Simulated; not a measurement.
**GeH3O (SMILES [OH][GeH2]): UHSE06/STO-3G**

Aim: the electronic atomisation energy of GeH3O at UHSE06/STO-3G, from 4 runs. 

The calculation is run with an electronic-structure code.

60 further runs of the same task are left out: 6 that didn't finish, 54 set aside as unsound or not needed.

## (1) Starting point

The species is GeH3O (5 atoms), meant as a doublet with charge 0. SMILES: `[OH][GeH2]`. Geometry: relaxed at PBE0-D4/def2-TZVP. This is one conformer, not always the lowest.

Bond lengths: O1–Ge2 1.786 Å, O1–H3 0.960 Å, Ge2–H4 1.546 Å, Ge2–H5 1.557 Å. Angles: O1–Ge2–H4 103.8°, O1–Ge2–H5 108.9°, Ge2–O1–H3 112.6°, H4–Ge2–H5 111.8°.

## (2) The energy at UHSE06/STO-3G

File job.yaml:

```yaml
crystal:
  periodic: [false, false, false]
  atoms:
    - symbol: O
      position_ang: [0.355500, -1.075800, 0.460700]
    - symbol: Ge
      position_ang: [-0.520100, 0.416100, 0.017700]
    - symbol: H
      position_ang: [1.097400, -0.907600, 1.046500]
    - symbol: H
      position_ang: [-1.396800, -0.014400, -1.180300]
    - symbol: H
      position_ang: [0.513900, 1.508000, -0.385900]
basis:
  gaussian:
    orbitals: STO-3G
magnetization:
  spin_polarized: true
  initial_magnetization: 1
hamiltonian:
  xc: {name: HSE06}
accuracy: high
```

Command:

```
$ dft run job.yaml --threads 1 --pin off --max-ram 2610MiB --events-out events.jsonl --progress --plain --runs-dir runs
```

Standard output:

```text
Warning: RAYON_NUM_THREADS=1 ignored (pool sized by the plan → 1); use --threads N
Functional definition: HSE06
  name "HSE06"
  parameter a = 0.25
  parameter omega = 0.11/bohr
  exchange = pbe_x - a*pbe_x_sr(omega) + a*exact_x_sr(omega)
  correlation = pbe_c
380 factors; integrals over basis functions are off by at most 4.2e-9 eV
54 factors; integrals over basis functions are off by at most 1.1e-9 eV
mean field evaluation 1: about -57911.1524 eV, gradient 3.8e1 eV
mean field evaluation 2: about -57903.9268 eV, gradient 5.1e1 eV
mean field evaluation 4: about -57923.8857 eV, gradient 3.7e0 eV
mean field evaluation 8: about -57923.9908 eV, gradient 9.1e-2 eV
mean field evaluation 16: about -57923.9910 eV, gradient 8.5e-6 eV
mean field -57923.99095087 eV, -2128.6674051531 hartree, gradient 2.3e-8 eV, S^2 0.751454; 0 other end points of the search recorded, 0 dependent functions left out
reference -57923.99095273 eV, -2128.6674052215 hartree; 22, 21 occupied and 4, 5 virtual orbitals, 380 factors
Total energy: -57923.99095273 eV, -2128.6674052215 hartree
```

Run time: 3.3 s. Hardware: 1 thread of Arm Neoverse V1, shared host; peak memory 0.14 GiB.

## (3) The Ge atom at the same level

File input.yaml:

```yaml
crystal:
  periodic: [false, false, false]
  atoms:
    - {symbol: Ge, position_ang: [0.000000, 0.000000, 0.000000]}
basis:
  gaussian: {orbitals: STO-3G}
accuracy: high
magnetization: {spin_polarized: true, initial_magnetization: 2}
hamiltonian: {xc: {name: HSE06}}
```

Run the same way, it converges to -2052.64695 Eh (log not shown).

## (4) The H atom

File in.yaml:

```yaml
crystal:
  periodic: [false, false, false]
  atoms:
    - {symbol: H, position_ang: [0.000000, 0.000000, 0.000000]}
basis:
  gaussian:
    orbitals: STO-3G
hamiltonian:
  xc: {name: HSE06}
magnetization:
  spin_polarized: true
  initial_magnetization: 1
accuracy: high
```

Run the same way, it converges to -0.46620 Eh (log not shown).

## (5) The O atom, same level

File input.yaml:

```yaml
crystal:
  periodic: [false, false, false]
  atoms:
    - {symbol: O, position_ang: [0.000000, 0.000000, 0.000000]}
basis:
  gaussian:
    orbitals: STO-3G
hamiltonian:
  xc: hse06
accuracy: high
magnetization:
  spin_polarized: true
  initial_magnetization: 2
```

Run the same way, it converges to -73.97333 Eh (log not shown).

## (6) Results

Level: UHSE06/STO-3G.

| quantity | value |
| --- | --- |
| molecule: total energy | -2128.66741 Eh |
| molecule: ⟨S²⟩ | 0.751 |
| Ge atom: total energy | -2052.64695 Eh |
| Ge atom: ⟨S²⟩ | 2.185 |
| H atom: total energy | -0.46620 Eh |
| H atom: ⟨S²⟩ | 0.750 |
| O atom: total energy | -73.97333 Eh |
| O atom: ⟨S²⟩ | 2.000 |
| electronic atomisation energy | 17.647 eV |

Taking the molecule apart into free atoms costs 17.65 eV (407 kcal/mol), before zero-point energy and without spin-orbit coupling. In a minimal basis such a difference can be off by several eV, whatever the method. ⟨S²⟩ (Ge atom) is 2.19 where a pure triplet has 2.00: the reference is spin-contaminated.
